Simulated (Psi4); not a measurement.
**OSe (Selenium monoxide) at UTPSS/def2-TZVP (density fitting with cc-pvtz-jkfit, sweep point 4)**

What is the vertical electron affinity of OSe (Selenium monoxide) at UTPSS/def2-TZVP (density fitting with cc-pvtz-jkfit, sweep point 4)? 

Program for the calculation: Psi4 1.11.

## Step 1: The structure to begin with

OSe has 2 atoms, charge 0, and is taken as a triplet. As SMILES, `O=[Se]`. Geometry: a GFN2-xTB relaxation, a rough one for these elements and not checked as a minimum.

Bond lengths: O1–Se2 1.604 Å.

## Step 2: The energy at UTPSS/def2-TZVP (density fitting with cc-pvtz-jkfit, sweep point 4)

Contents of run.py:

```python
import psi4

psi4.set_memory(1600000000)
psi4.set_num_threads(1)
psi4.core.set_output_file('ose.out', False)

geom = psi4.geometry("""
0 3
O      0.000000     0.000000     0.000000
Se     0.000000     0.000000     1.604210
units angstrom
symmetry c1
""")

psi4.set_options({
    'basis': 'def2-TZVP',
    'reference': 'uks',
    'puream': True,
    'scf_type': 'df',
    'dft_radial_points': 99,
    'dft_spherical_points': 590,
    'df_basis_scf': 'cc-pvtz-jkfit',
    'maxiter': 150,
})

e_tot, wfn = psi4.energy('tpss', molecule=geom, return_wfn=True)
print('E =', round(e_tot, 9))
```

Run with:

```sh
$ python run.py
```

ose.out (excerpt; [...] marks lines left out):

```text
[...]
  Running in c1 symmetry.
[...]
  Nuclear repulsion =   89.724039435136334
[...]
  Multiplicity = 3
[...]
  Nalpha       = 22
  Nbeta        = 20
[...]
    Number of basis functions: 79
[...]
   @DF-UKS iter   1: -2476.01300292215410   -1.80855e+00   2.66896e-02 DIIS/ADIIS
[...]
   @DF-UKS iter  10: -2476.69760929304493   -2.30834e-08   4.11174e-07 DIIS
[...]
   @S^2 Observed:                2.005307386E+00
[...]
    Orbital Energies [Eh]
    ---------------------
    Alpha Occupied:
       1A   -452.862321     2A    -57.603483     3A    -51.673390
       4A    -51.673383     5A    -51.673383     6A    -18.941256
       7A     -7.671770     8A     -5.629793     9A     -5.627091
      10A     -5.627091    11A     -2.037032    12A     -2.034025
      13A     -2.034025    14A     -2.032125    15A     -2.032125
      16A     -0.976398    17A     -0.620513    18A     -0.383629
      19A     -0.379988    20A     -0.379988    21A     -0.221435
      22A     -0.221435
    Alpha Virtual:
      23A     -0.038592    24A      0.180700    25A      0.180700
[...]
  @DF-UKS Final Energy: -2476.69760929304493
   => Energetics <=
    Nuclear Repulsion Energy =             89.7240394351363335
    One-Electron Energy =               -3624.0748446257057367
    Two-Electron Energy =                1153.2943477369940410
    DFT Exchange-Correlation Energy =     -95.6411518394695719
    Empirical Dispersion Energy =           0.0000000000000000
    VV10 Nonlocal Energy =                  0.0000000000000000
    Total Energy =                      -2476.6976092930449340
[...]
 Multipole Moments:
 ------------------------------------------------------------------------------------
     Multipole            Electronic (a.u.)      Nuclear  (a.u.)        Total (a.u.)
 ------------------------------------------------------------------------------------
 L = 1.  Multiply by 2.5417464519 to convert [e a0] to [Debye]
 Dipole X            :          0.0000000            0.0000000            0.0000000
 Dipole Y            :         -0.0000000            0.0000000           -0.0000000
 Dipole Z            :          3.7555074           -3.0186736            0.7368338
 Magnitude           :                                                    0.7368338
[...]
```

The script printed:

```text
E = -2476.697609293
```

Run time: 18 s. Hardware: 1 thread of Intel Xeon Platinum 8259CL at 2.50GHz (Skylake/Cascade Lake), shared host; peak memory 0.77 GiB.

## Step 3: The doublet anion, same level

Contents of ose.py:

```python
import psi4

psi4.set_memory('1600 MB')
psi4.set_num_threads(1)
psi4.core.set_output_file('run.log', False)

geom = psi4.geometry("""
-1 2
O      0.000000     0.000000     0.000000
Se     0.000000     0.000000     1.604210
symmetry c1
""")

options = {'reference': 'uks', 'puream': True, 'scf_type': 'df', 'dft_radial_points': 99, 'dft_spherical_points': 590, 'df_basis_scf': 'cc-pvtz-jkfit', 'maxiter': 150}
psi4.set_options(options)

e, wfn = psi4.energy('tpss/def2-TZVP', return_wfn=True)
print('E =', round(e, 9))
for k, v in sorted(psi4.core.scalar_variables().items()):
    print(f'{k:45s} {v:18.10f}')
```

Run with:

```sh
$ python ose.py
```

run.log (excerpt; [...] marks lines left out):

```text
[...]
  Running in c1 symmetry.
[...]
  Nuclear repulsion =   89.724039435136334
[...]
  Multiplicity = 2
[...]
  Nalpha       = 22
  Nbeta        = 21
[...]
    Number of basis functions: 79
[...]
   @DF-UKS iter   1: -2475.79375232322036   -1.58930e+00   2.85201e-02 ADIIS/DIIS
[...]
   @DF-UKS iter  10: -2476.72624864490490   -4.38545e-08   7.13363e-07 DIIS
[...]
   @S^2 Observed:                7.530567716E-01
[...]
    Orbital Energies [Eh]
    ---------------------
    Alpha Occupied:
       1A   -452.549893     2A    -57.292379     3A    -51.363057
       4A    -51.362700     5A    -51.359614     6A    -18.618678
       7A     -7.360892     8A     -5.321426     9A     -5.319646
      10A     -5.309786    11A     -1.729635    12A     -1.727616
      13A     -1.719969    14A     -1.718643    15A     -1.716880
      16A     -0.671395    17A     -0.314912    18A     -0.096515
      19A     -0.092484    20A     -0.067403    21A      0.059602
      22A      0.089894
    Alpha Virtual:
      23A      0.218948    24A      0.398134    25A      0.411074
[...]
  @DF-UKS Final Energy: -2476.72624864490490
   => Energetics <=
    Nuclear Repulsion Energy =             89.7240394351363335
    One-Electron Energy =               -3636.8497964086973298
    Two-Electron Energy =                1166.3228208936689043
    DFT Exchange-Correlation Energy =     -95.9233125650128358
    Empirical Dispersion Energy =           0.0000000000000000
    VV10 Nonlocal Energy =                  0.0000000000000000
    Total Energy =                      -2476.7262486449048993
[...]
 Multipole Moments:
 ------------------------------------------------------------------------------------
     Multipole            Electronic (a.u.)      Nuclear  (a.u.)        Total (a.u.)
 ------------------------------------------------------------------------------------
 L = 1.  Multiply by 2.5417464519 to convert [e a0] to [Debye]
 Dipole X            :         -0.0000000            0.0000000           -0.0000000
 Dipole Y            :          0.0000000            0.0000000            0.0000000
 Dipole Z            :          3.7057013           -3.0186736            0.6870277
 Magnitude           :                                                    0.6870277
[...]
```

The script printed:

```text
E = -2476.726248645
CURRENT ENERGY                                  -2476.7262486449
CURRENT REFERENCE ENERGY                        -2476.7262486449
DD SOLVATION ENERGY                                 0.0000000000
DFT FUNCTIONAL TOTAL ENERGY                     -2476.7262486449
DFT TOTAL ENERGY                                -2476.7262486449
DFT VV10 ENERGY                                     0.0000000000
DFT XC ENERGY                                     -95.9233125650
GRID ELECTRONS ALPHA                               21.9999999623
GRID ELECTRONS BETA                                20.9999999740
GRID ELECTRONS TOTAL                               42.9999999362
NUCLEAR REPULSION ENERGY                           89.7240394351
ONE-ELECTRON ENERGY                             -3636.8497964087
PCM POLARIZATION ENERGY                             0.0000000000
PE ENERGY                                           0.0000000000
SCF ITERATION ENERGY                            -2476.7262486449
SCF ITERATIONS                                     10.0000000000
SCF TOTAL ENERGY                                -2476.7262486449
TWO-ELECTRON ENERGY                              1166.3228208937
XC GRID RADIAL POINTS                              99.0000000000
XC GRID SPHERICAL POINTS                          590.0000000000
XC GRID TOTAL POINTS                           109740.0000000000
```

It took 19 s on 1 thread of Intel Xeon Platinum 8259CL at 2.50GHz (Skylake/Cascade Lake), shared host; peak memory 0.77 GiB.

## Step 4: Outcome

Level: UTPSS/def2-TZVP (density fitting with cc-pvtz-jkfit, sweep point 4).

| quantity | value |
| --- | --- |
| triplet OSe: total energy | -2476.69761 Eh |
| triplet OSe: dipole moment | 1.87 D |
| triplet OSe: HOMO energy (highest over α and β) | -6.03 eV |
| triplet OSe: LUMO energy (lowest over α and β) | -4.27 eV |
| triplet OSe: ⟨S²⟩ | 2.005 |
| doublet anion: total energy | -2476.72625 Eh |
| doublet anion: HOMO energy (highest over α and β) | 2.66 eV |
| doublet anion: LUMO energy (lowest over α and β) | 3.03 eV |
| doublet anion: ⟨S²⟩ | 0.753 |
| vertical electron affinity (to the doublet anion) | 0.779 eV |

What this shows: At fixed nuclei the extra electron is bound by 0.78 eV (75.2 kJ/mol). The basis has no diffuse functions, so the error can pass this value. The HOMO of this anion lies above zero, so its frontier levels hang on the basis. The HOMO (doublet anion) lies at positive energy, 2.66 eV, as semi-local functionals often give for anions: either the electron is unbound or self-interaction and a compact basis push the level up; values depend on the basis.
